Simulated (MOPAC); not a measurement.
# SiNHCl2F (SMILES [NH][Si](F)(Cl)Cl): AM1

Aim: the vertical ionisation energy of SiNHCl2F at AM1, from 2 runs. 

The calculation is run with MOPAC 23.2.5.

8 further runs of the same task are left out: 2 that didn't finish, 6 set aside as unsound or not needed.

### Step 1. Starting point

SiNHCl2F has 6 atoms, charge 0, and is taken as a doublet. SMILES: `[NH][Si](F)(Cl)Cl`. The shape was relaxed beforehand at AM1. This is one conformer, not always the lowest.

Bond lengths: N1–Si2 1.667 Å, Si2–F3 1.616 Å, Si2–Cl4 2.069 Å, Si2–Cl5 2.069 Å, N1–H6 0.968 Å. Angles: N1–Si2–F3 116.0°, N1–Si2–Cl4 106.7°, N1–Si2–Cl5 106.6°, F3–Si2–Cl4 108.9°, F3–Si2–Cl5 108.9°, Cl4–Si2–Cl5 109.6°, Si2–N1–H6 147.5°.

### Step 2. Vibrational wavenumbers at AM1

The input, run.mop:

```
AM1 DOUBLET THERMO FORCE AUX(PRECISION=6) T=10M THREADS=1
Cl2FHNSi

N -0.357988 1 0.407217 1 1.190431 1
Si 0.071698 1 -0.108702 1 -0.335633 1
F 1.385412 1 -1.045809 1 -0.424207 1
Cl -1.548018 1 -1.154821 1 -1.085745 1
Cl 0.385417 1 1.593818 1 -1.469116 1
H -0.159991 1 0.407055 1 2.138135 1
```

The run is started by

```
$ mopac run.mop
```

run.out:

```text
MOPAC v23.2.5
AM1 CALCULATION RESULTS
[...]
           Empirical Formula: H N Si F Cl2  =     6 atoms
      MOLECULAR POINT GROUP   :   Cs
[...]
 DIPOLE           X         Y         Z       TOTAL
 POINT-CHG.    -1.196     0.915    -0.006     1.506
 HYBRID        -0.580     0.941    -0.005     1.105
 SUM           -1.777     1.856    -0.010     2.569
          GRADIENT NORM =   0.02303
[...]
          ZERO POINT ENERGY      11.958 KCAL/MOL
[...]
 FREQUENCY           132.50         N 1 -- Si2         +48.4% (202.1%)      7.7%
[...]
 FREQUENCY           148.36         N 1 -- Si2         +40.6% ( 92.5%)      0.0%
[...]
 FREQUENCY           449.73         Si2 -- Cl5         +28.1% ( 79.4%)     81.9%
[...]
 FREQUENCY           976.19         N 1 -- Si2         +57.8% (106.2%)     92.5%
[...]
 FREQUENCY          1164.57         Si2 -- F 3         +56.5% ( 96.6%)     98.9%
[...]
 FREQUENCY          3639.08         N 1 -- H 6         +99.3% (100.0%)     99.9%
[...]
   TEMP. (K)   PARTITION FUNCTION   H.O.F.    ENTHALPY  HEAT CAPACITY ENTROPY
                                   KCAL/MOL   CAL/MOLE    CAL/K/MOL  CAL/K/MOL
 298.00  VIB.     0.2391D+02                  2588.7643    15.7184    14.9955
         ROT.     0.2908D+06                   888.2803     2.9808    27.9808
         INT.     0.6955D+07                  3477.0446    18.6992    42.9762
         TRA.     0.1483D+28                  1480.4672     4.9680    40.5659
         TOT.                     -148.585    4957.5117    23.6672    83.5422
 200.00  VIB.     0.5537D+01                  1182.0927    12.6737     9.3116
         ROT.     0.1599D+06                   596.1613     2.9808    26.7921
[...]
           FORCE CONSTANT IN CARTESIAN COORDINATES (Millidynes/A)
    ATOM   CHEMICAL       X               Y               Z
   NUMBER   SYMBOL  FORCE CONSTANT  FORCE CONSTANT  FORCE CONSTANT
      1       N       10.466374        2.355054        0.518936
      2      Si        7.520562        7.972013        2.255798
      3       F        2.082254        7.344417        0.371994
      4      Cl        0.371430        0.661077        1.250456
      5      Cl        0.370238        0.661922        1.250802
      6       H        5.422484        2.023800        0.039266
[...]
 * JOB ENDED NORMALLY *
[...]
```

Wall time 0.18 s (1 thread of AMD EPYC 9R14 (Zen 4), shared host).

### Step 3. The singlet cation: the energy at AM1

The input, cl2fhnsi.mop:

```
CHARGE=1 1SCF DISP SINGLET AM1 AUX(PRECISION=6) T=10M THREADS=1
energy of Cl2FHNSi

N     -0.357988 +1     0.407217 +1     1.190431 +1
Si     0.071698 +1    -0.108702 +1    -0.335633 +1
F      1.385412 +1    -1.045809 +1    -0.424207 +1
Cl    -1.548018 +1    -1.154821 +1    -1.085745 +1
Cl     0.385417 +1     1.593818 +1    -1.469116 +1
H     -0.159991 +1     0.407055 +1     2.138135 +1
```

The run is started by

```
$ mopac cl2fhnsi.mop
```

cl2fhnsi.out:

```text
MOPAC v23.2.5
AM1 CALCULATION RESULTS

 *  AM1        - The AM1 Hamiltonian to be used
 *  SINGLET    - SPIN STATE DEFINED AS A SINGLET
 *
 *
 *
 *                 CHARGE ON SYSTEM = +1
 *
 *
 *
 *  1SCF       - DO 1 SCF AND THEN STOP
 *  THREADS=1  - MULTI-THREADING NOT USED
 *  AUX        - OUTPUT AUXILIARY INFORMATION
 *  DISP       - PRINT DISPERSION AND HYDROGEN BOND ENERGIES
CHARGE=1 1SCF DISP SINGLET AM1 AUX(PRECISION=6) T=10M THREADS=1
 energy of Cl2FHNSi

   ATOM   CHEMICAL          X               Y               Z
  NUMBER   SYMBOL      (ANGSTROMS)     (ANGSTROMS)     (ANGSTROMS)

     1       N         -0.35798800  *   0.40721700  *   1.19043100  *
     2      Si          0.07169800  *  -0.10870200  *  -0.33563300  *
     3       F          1.38541200  *  -1.04580900  *  -0.42420700  *
     4      Cl         -1.54801800  *  -1.15482100  *  -1.08574500  *
     5      Cl          0.38541700  *   1.59381800  *  -1.46911600  *
     6       H         -0.15999100  *   0.40705500  *   2.13813500  *

          CARTESIAN COORDINATES

    NO.       ATOM           X           Y           Z

     1         N         -0.3580      0.4072      1.1904
     2        Si          0.0717     -0.1087     -0.3356
     3         F          1.3854     -1.0458     -0.4242
     4        Cl         -1.5480     -1.1548     -1.0857
     5        Cl          0.3854      1.5938     -1.4691
     6         H         -0.1600      0.4071      2.1381

           Empirical Formula: H N Si F Cl2  =     6 atoms

      MOLECULAR POINT GROUP   :   Cs

 SINGLET STATE CALCULATION

      RHF CALCULATION, NO. OF DOUBLY OCCUPIED LEVELS = 15

 -------------------------------------------------------------------------------
 CHARGE=1 1SCF DISP SINGLET AM1 AUX(PRECISION=6) T=10M THREADS=1
 energy of Cl2FHNSi

     1SCF WAS SPECIFIED, SO BFGS WAS NOT USED
     SCF FIELD WAS ACHIEVED

                              AM1 CALCULATION

          FINAL HEAT OF FORMATION =        132.10716 KCAL/MOL =     552.73635 KJ/MOL

          TOTAL ENERGY            =     -35258.60408 KCAL/MOL = ELECTRONIC ENERGY + CORE-CORE REPULSION
          ENERGY OF ATOMS         =      35390.71124 KCAL/MOL
                              SUM =        132.10716 KCAL/MOL
          DISPERSION ENERGY       =          0.00000 KCAL/MOL
                              SUM =        132.10716 KCAL/MOL = FINAL HEAT OF FORMATION

          TOTAL ENERGY            =      -1528.95778 EV
          ELECTRONIC ENERGY       =      -3518.39939 EV
          CORE-CORE REPULSION     =       1989.44160 EV
          COSMO AREA              =        127.61 SQUARE ANGSTROMS
          COSMO VOLUME            =        117.89 CUBIC ANGSTROMS

          IONIZATION POTENTIAL    =         17.678300 EV
          HOMO LUMO ENERGIES (EV) =        -17.678-11.241
          NO. OF FILLED LEVELS    =         15
          MOLECULAR WEIGHT        =        133.0045         POINT GROUP:  Cs

          MOLECULAR DIMENSIONS (Angstroms)

            Atom       Atom       Distance
            H     6   Cl     4     3.84181
           Cl     5    H     6     3.03435
            F     3    N     1     2.36821

          SCF CALCULATIONS        =          1

          WALL-CLOCK TIME         =      0.008 SECONDS
          COMPUTATION TIME        =      0.006 SECONDS

   ATOM   CHEMICAL          X               Y               Z
  NUMBER   SYMBOL      (ANGSTROMS)     (ANGSTROMS)     (ANGSTROMS)

     1       N         -0.35798800  *   0.40721700  *   1.19043100  *
     2      Si          0.07169800  *  -0.10870200  *  -0.33563300  *
     3       F          1.38541200  *  -1.04580900  *  -0.42420700  *
     4      Cl         -1.54801800  *  -1.15482100  *  -1.08574500  *
     5      Cl          0.38541700  *   1.59381800  *  -1.46911600  *
     6       H         -0.15999100  *   0.40705500  *   2.13813500  *

                             CARTESIAN COORDINATES

   1    N       -0.357988000     0.407217000     1.190431000
   2   Si        0.071698000    -0.108702000    -0.335633000
   3    F        1.385412000    -1.045809000    -0.424207000
   4   Cl       -1.548018000    -1.154821000    -1.085745000
   5   Cl        0.385417000     1.593818000    -1.469116000
   6    H       -0.159991000     0.407055000     2.138135000

           Empirical Formula: H N Si F Cl2  =     6 atoms

      MOLECULAR POINT GROUP   :   Cs

                  EIGENVALUES
 -54.03928 -42.98771 -42.81813 -39.74335 -26.59611 -23.12812 -22.34508 -22.00266
 -19.97500 -19.85212 -19.20397 -18.25707 -17.98403 -17.88720 -17.67830 -11.24107
  -6.81057  -6.38101  -6.13422  -4.17946  -2.83122

              NET ATOMIC CHARGES AND DIPOLE CONTRIBUTIONS

  ATOM NO.   TYPE          CHARGE      No. of ELECS.   s-Pop       p-Pop
    1          N          -0.060163        5.0602     1.71237     3.34779
    2         Si           1.382780        2.6172     0.77405     1.84317
    3          F          -0.372365        7.3724     1.88490     5.48747
    4         Cl          -0.123750        7.1237     1.98446     5.13929
    5         Cl          -0.122630        7.1226     1.98449     5.13814
    6          H           0.296128        0.7039     0.70387
 DIPOLE           X         Y         Z       TOTAL
 POINT-CHG.    -0.781     1.402     5.960     6.172
 HYBRID         0.630    -0.272     1.194     1.377
 SUM           -0.150     1.131     7.154     7.244

          ATOMIC ORBITAL ELECTRON POPULATIONS

     Atom    s        px        py        pz
    1  N   1.71237   1.32792   0.72938   1.29049
    2 Si   0.77405   0.59869   0.66889   0.57558
    3  F   1.88490   1.75715   1.83646   1.89386
    4 Cl   1.98446   1.56445   1.77168   1.80316
    5 Cl   1.98449   1.93553   1.52684   1.67577
    6  H   0.70387

 *                    *
 * JOB ENDED NORMALLY *
 *                    *

 TOTAL JOB TIME:             0.01 SECONDS

 == MOPAC DONE ==
```

Run time: 0.04 s. Hardware: 1 thread of AMD EPYC 9R14 (Zen 4), shared host.

### Step 4. Summary of results

At AM1:

| quantity | value |
| --- | --- |
| run 2, AM1: heat of formation | -148.6 kcal/mol |
| run 2, AM1: lowest harmonic wavenumber | 132 cm⁻¹ |
| run 2, AM1: highest harmonic wavenumber | 3639 cm⁻¹ |
| run 2, AM1: zero-point energy | 50.0 kJ/mol |
| singlet cation: total energy | -56.18816 Eh |
| singlet cation: HOMO energy | -17.68 eV |
| singlet cation: LUMO energy | -11.24 eV |
| singlet cation: HOMO–LUMO gap | 6.44 eV |
| singlet cation: heat of formation | 132.1 kcal/mol |
| vertical ionisation energy (to the singlet cation) | 12.172 eV |

In words: The vertical ionisation energy comes to 12.17 eV (281 kcal/mol). Only the singlet of the ionised species was computed; a triplet could lie lower. All 12 modes (run 2, AM1) are real, so the shape is a minimum at this level.
